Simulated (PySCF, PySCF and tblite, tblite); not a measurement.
**C5H7NO3: a path driven as rotation about a bond, and NMR exchange**

Aim: the barrier and rate of rotation about a bond in C5H7NO3 (`CN(C)c1coc(=O)o1`), and what it does to NMR lines.

Programs: PySCF 2.14.0 with density-fitted response routines of our own, and tblite 0.8.0. All values are computed, except where a source is named. Atoms count from 0 throughout.

## Step 1: The starting structure

16 atoms, charge 0, multiplicity 1; geometry from: force field or distance geometry start.

Bonds of the start (Å): C0–H10 1.10, C0–H11 1.09, C0–H9 1.11, C0–N1 1.46, C2–H12 1.09, C2–H13 1.09, C2–H14 1.11, C3–C4 1.32, C3–O8 1.38, C4–H15 1.07, C4–O5 1.36, C6–O7 1.23, C6–O8 1.38, N1–C2 1.45, N1–C3 1.38, O5–C6 1.39.

## Step 2: GFN2-xTB relaxation, start minimum

Job settings and geometry (Å):

```
{"job": {"xc": "GFN2-xTB", "basis": "xTB", "kind": "relax"}, "charge": 0, "multiplicity": 1}
C     -1.699800    -0.886900    -0.308700
N     -0.723700     0.113100     0.100200
C     -1.205700     1.482200     0.160600
C      0.636900    -0.136500     0.033100
C      1.288900    -1.268000    -0.156900
O      2.640800    -1.116500    -0.159400
C      2.749000     0.248600     0.079800
O      3.831800     0.828100     0.173800
O      1.539300     0.892300     0.215000
H     -2.714300    -0.626800     0.056900
H     -1.745100    -0.951500    -1.402100
H     -1.476300    -1.876700     0.100000
H     -1.148800     1.949600    -0.822800
H     -0.637800     2.087800     0.867800
H     -2.264000     1.530800     0.482700
H      0.921200    -2.260600    -0.318400
```

Run with:

```sh
$ OMP_NUM_THREADS=1 python ens_run.py task.json out
```

One launch serves the whole session.

Standard output:

```text
step      E/eV     max force
  0    -800.16861    3.473
  1    -800.30422    5.082
  2    -800.49402    1.069
  3    -800.51838    1.095
  4    -800.54061    0.500
  5    -800.55820    0.363
  6    -800.56488    0.327
  7    -800.57557    0.314
  8    -800.58106    0.185
  9    -800.58511    0.134
 10    -800.58757    0.133
 11    -800.58961    0.131
 12    -800.59114    0.104
 13    -800.59269    0.120
 14    -800.59422    0.115
 15    -800.59560    0.095
 16    -800.59675    0.116
 17    -800.59787    0.120
 18    -800.59903    0.097
 19    -800.60009    0.081
 20    -800.60092    0.065
 21    -800.60159    0.067
 22    -800.60221    0.067
 23    -800.60274    0.059
 24    -800.60314    0.044
 25    -800.60350    0.048
 26    -800.60392    0.048
 27    -800.60439    0.054
 28    -800.60478    0.055
 29    -800.60506    0.057
 30    -800.60533    0.051
 31    -800.60567    0.049
 32    -800.60604    0.058
 33    -800.60636    0.051
 34    -800.60663    0.042
 35    -800.60690    0.049
 36    -800.60715    0.044
 37    -800.60733    0.025
 38    -800.60747    0.028
 39    -800.60761    0.030
 40    -800.60778    0.036
 41    -800.60794    0.037
 42    -800.60810    0.042
 43    -800.60830    0.043
 44    -800.60861    0.048
 45    -800.60906    0.068
 46    -800.60960    0.066
 47    -800.61015    0.068
 48    -800.61070    0.060
 49    -800.61132    0.070
 50    -800.61197    0.072
 51    -800.61244    0.063
 52    -800.61254    0.060
 53    -800.61284    0.048
 54    -800.61297    0.033
 55    -800.61323    0.022
 56    -800.61331    0.023
 57    -800.61343    0.024
 58    -800.61354    0.024
 59    -800.61367    0.018
 60    -800.61374    0.012
 61    -800.61376    0.010
 62    -800.61378    0.009
 63    -800.61380    0.010
 64    -800.61382    0.013
 65    -800.61385    0.013
 66    -800.61387    0.018
 67    -800.61389    0.025
 68    -800.61392    0.013
 69    -800.61396    0.016
 70    -800.61398    0.012
 71    -800.61399    0.009
 72    -800.61400    0.008
 73    -800.61402    0.012
 74    -800.61403    0.014
 75    -800.61404    0.011
 76    -800.61405    0.005
 77    -800.61406    0.005
 78    -800.61406    0.005
 79    -800.61406    0.006
 80    -800.61407    0.005
 81    -800.61407    0.004
 82    -800.61408    0.004
 83    -800.61408    0.004
 84    -800.61408    0.004
 85    -800.61408    0.004
 86    -800.61409    0.007
 87    -800.61409    0.008
 88    -800.61410    0.007
 89    -800.61411    0.007
 90    -800.61412    0.008
 91    -800.61413    0.008
 92    -800.61414    0.008
 93    -800.61415    0.006
 94    -800.61415    0.006
 95    -800.61416    0.005
 96    -800.61416    0.004
 97    -800.61417    0.003
```

Relaxing gained 0.446 eV and moved the atoms by 0.17 Å on average (rms).

## Step 3: Relaxed scan, rotation

Job settings and geometry (Å):

```
{"job": {"xc": "GFN2-xTB", "basis": "xTB", "coordinate": [["t", [4, 3, 1, 0], 0.25], ["t", [4, 3, 1, 2], 0.25], ["t", [8, 3, 1, 0], 0.25], ["t", [8, 3, 1, 2], 0.25]], "kind": "drive"}, "charge": 0, "multiplicity": 1}
C     -1.687746    -0.880209    -0.277847
N     -0.755639     0.112793     0.202602
C     -1.185693     1.491598     0.109764
C      0.567137    -0.163347     0.046671
C      1.238049    -1.292617    -0.260216
O      2.596355    -1.021628    -0.163818
C      2.728224     0.259115     0.184198
O      3.748498     0.846912     0.353082
O      1.488896     0.816750     0.317875
H     -2.679218    -0.627206     0.092636
H     -1.719746    -0.929137    -1.372265
H     -1.405845    -1.856592     0.110696
H     -1.367882     1.793158    -0.927928
H     -0.419878     2.133944     0.536274
H     -2.107095     1.608894     0.679136
H      0.953984    -2.283482    -0.529212
```

Standard output:

```text
point  coordinate     E/eV
  0     20.100     -800.59270
  1     34.700     -800.52914
  2     49.600     -800.43533
  3     64.700     -800.33776
  4     80.100     -800.27062
  5     95.700     -800.26183
  6    111.100     -800.31491
  7    126.300     -800.40634
  8    141.300     -800.50624
  9    155.900     -800.57951
 10    170.600     -800.61169
 11    185.200     -800.60328
```

The highest point is number 5, 7.6 kcal/mol above the first.

## Step 4: Nudged elastic band, leg 1

The job, as its differences from that of step 3:

```diff
@@ -1,2 +1,2 @@
-{"job": {"xc": "GFN2-xTB", "basis": "xTB", "coordinate": [["t", [4, 3, 1, 0], 0.25], ["t", [4, 3, 1, 2], 0.25], ["t", [8, 3, 1, 0], 0.25], ["t", [8, 3, 1, 2], 0.25]], "kind": "drive"}, "charge": 0, "multiplicity": 1}
+{"job": {"xc": "GFN2-xTB", "basis": "xTB", "kind": "neb"}, "charge": 0, "multiplicity": 1}
 C     -1.687746    -0.880209    -0.277847
```

Standard output:

```text
image   E - E0 / eV
  0       0.0000
  1       0.0800
  2       0.2678
  3       0.3592
  4       0.2663
  5       0.0809
  6       0.0000
```

The highest point is number 3, 8.3 kcal/mol above the first.

## Step 5: Saddle search, leg 1

Job settings and geometry (Å):

```
{"job": {"xc": "GFN2-xTB", "basis": "xTB", "kind": "saddle"}, "charge": 0, "multiplicity": 1}
C     -1.640205    -0.911594     0.405320
N     -0.748672     0.234473     0.417904
C     -1.242637     1.361202    -0.354337
C      0.583975    -0.065314     0.154626
C      1.266804    -0.495274    -0.916249
O      2.593692    -0.576629    -0.596350
C      2.719021    -0.177122     0.693829
O      3.740948    -0.106616     1.293391
O      1.497030     0.130350     1.175263
H     -2.581190    -0.612347     0.865388
H     -1.843389    -1.283729    -0.607803
H     -1.203450    -1.712882     0.996995
H     -1.341608     1.132670    -1.424267
H     -0.561639     2.200735    -0.230430
H     -2.217341     1.642850     0.038275
H      0.978660    -0.760773    -1.911556
```

Standard output:

```text
step      E/eV     max force
  0    -800.25493   0.0301
  1    -800.25766   0.0525
  2    -800.25776   0.0130
  3    -800.25779   0.0010
lowest wavenumbers (cm-1): -88.0 118.7 154.0 197.8 216.7 250.1
```

Point group Cs; 1 imaginary mode, 88i cm⁻¹, carried by C0, C2, C4, O5. Steps downhill from it reached both ends.

## Step 6: Saddle search, other pyramid

Job settings and geometry (Å):

```
{"job": {"xc": "GFN2-xTB", "basis": "xTB", "kind": "saddle"}, "charge": 0, "multiplicity": 1}
C     -0.994645     1.663361     0.667181
N     -0.746274     0.253331     0.420419
C     -1.348733    -0.618891     1.413928
C      0.587457    -0.040884     0.153507
C      1.261232    -0.494021    -0.913841
O      2.587024    -0.595349    -0.593944
C      2.718770    -0.194713     0.695475
O      3.739440    -0.155497     1.300057
O      1.503754     0.149091     1.171084
H     -2.071364     1.823348     0.661734
H     -0.588973     2.004908     1.629039
H     -0.551288     2.249782    -0.134554
H     -0.965986    -0.437700     2.427348
H     -1.159077    -1.654817     1.141734
H     -2.423737    -0.447902     1.407180
H      0.965080    -0.771167    -1.903207
```

Standard output:

```text
step      E/eV     max force
  0    -800.35226   0.6612
  1    -800.38043   0.0233
  2    -800.38049   0.0079
  3    -800.38049   0.0010
lowest wavenumbers (cm-1): -51.4 118.5 149.0 195.4 222.7 247.4
```

Point group Cs; 1 imaginary mode, 51i cm⁻¹, carried by C2, C0, O5, O8. Steps downhill from it reached both ends.

## Step 7: Shieldings, start: PBE0/pcSseg-1

Job settings and geometry (Å):

```
{"job": {"kind": "nmr", "xc": "PBE0", "basis": "pcSseg-1", "pop": false}, "charge": 0, "multiplicity": 1}
C     -1.687746    -0.880209    -0.277847
N     -0.755639     0.112793     0.202602
C     -1.185693     1.491598     0.109764
C      0.567137    -0.163347     0.046671
C      1.238049    -1.292617    -0.260216
O      2.596355    -1.021628    -0.163818
C      2.728224     0.259115     0.184198
O      3.748498     0.846912     0.353082
O      1.488896     0.816750     0.317875
H     -2.679218    -0.627206     0.092636
H     -1.719746    -0.929137    -1.372265
H     -1.405845    -1.856592     0.110696
H     -1.367882     1.793158    -0.927928
H     -0.419878     2.133944     0.536274
H     -2.107095     1.608894     0.679136
H      0.953984    -2.283482    -0.529212
```

Standard output:

```text
coarse grid: 14096 points
cycle   1  E = -474.3098690947  dE =  1.959e+00  |g| = 9.877e-01  |ddm| = 3.685e+00
cycle   2  E = -473.9146638192  dE =  3.952e-01  |g| = 1.777e+00  |ddm| = 1.591e+00
cycle   3  E = -474.4737198358  dE = -5.591e-01  |g| = 2.913e-01  |ddm| = 1.178e+00
cycle   4  E = -474.4881617114  dE = -1.444e-02  |g| = 9.393e-02  |ddm| = 2.284e-01
cycle   5  E = -474.4895454324  dE = -1.384e-03  |g| = 1.973e-02  |ddm| = 5.542e-02
cycle   6  E = -474.4896174746  dE = -7.204e-05  |g| = 9.941e-03  |ddm| = 2.447e-02
cycle   7  E = -474.4896372677  dE = -1.979e-05  |g| = 3.055e-03  |ddm| = 9.385e-03
cycle   8  E = -474.4896391316  dE = -1.864e-06  |g| = 6.755e-04  |ddm| = 2.441e-03
final grid: 138264 points
cycle   9  E = -474.5725629633  dE = -2.937e-05  |g| = 1.485e-02  |ddm| = 2.725e-02
cycle  10  E = -474.5725211200  dE =  4.184e-05  |g| = 2.132e-02  |ddm| = 2.146e-02
cycle  11  E = -474.5726026114  dE = -8.149e-05  |g| = 1.909e-03  |ddm| = 1.310e-02
cycle  12  E = -474.5726032705  dE = -6.591e-07  |g| = 4.563e-04  |ddm| = 1.259e-03
cycle  13  E = -474.5726033029  dE = -3.239e-08  |g| = 1.661e-04  |ddm| = 3.566e-04
cycle  14  E = -474.5726033081  dE = -5.224e-09  |g| = 3.474e-05  |ddm| = 1.186e-04
cycle  15  E = -474.5726033083  dE = -1.872e-10  |g| = 1.712e-05  |ddm| = 4.056e-05
converged SCF energy = -474.5726033083

GIAO shielding tensors (ppm)
atom      isotropic    diamagn.    paramagn.     s11        s22        s33       span
  0 C      149.713     247.077     -97.364    125.767    135.283    188.088     62.322
  1 N      207.541     330.041    -122.500    170.135    196.340    256.148     86.012
  2 C      148.318     246.910     -98.591    126.512    132.379    186.064     59.552
  3 C       30.620     251.613    -220.993    -47.424     51.616     87.666    135.091
  4 C       78.927     255.084    -176.156     35.372     90.388    111.022     75.650
  5 O      130.571     397.398    -266.827     -6.329    192.779    205.263    211.591
  6 C       31.242     246.559    -215.317    -62.846     38.769    117.805    180.651
  7 O       44.477     393.996    -349.519   -125.093    -41.356    299.881    424.974
  8 O      101.674     402.251    -300.576    -11.525    132.233    184.315    195.841
  9 H       29.089      29.860      -0.772     24.525     27.168     35.574     11.050
 10 H       29.321      30.244      -0.923     25.475     26.789     35.700     10.225
 11 H       29.116      30.870      -1.753     24.660     27.276     35.413     10.754
 12 H       29.174      30.035      -0.861     25.381     26.197     35.943     10.562
 13 H       27.922      30.542      -2.620     22.106     28.366     33.293     11.187
 14 H       29.128      29.940      -0.812     24.750     26.837     35.797     11.047
 15 H       25.537      32.518      -6.981     22.494     26.078     28.040      5.547
```

Wall time 39 s (1 thread of Arm Neoverse N1, shared host); peak memory 0.85 GiB.

In short: HOMO -6.01 eV, LUMO 0.73 eV; dipole 6.30 D.

(Part 1 of 2 ends here.)
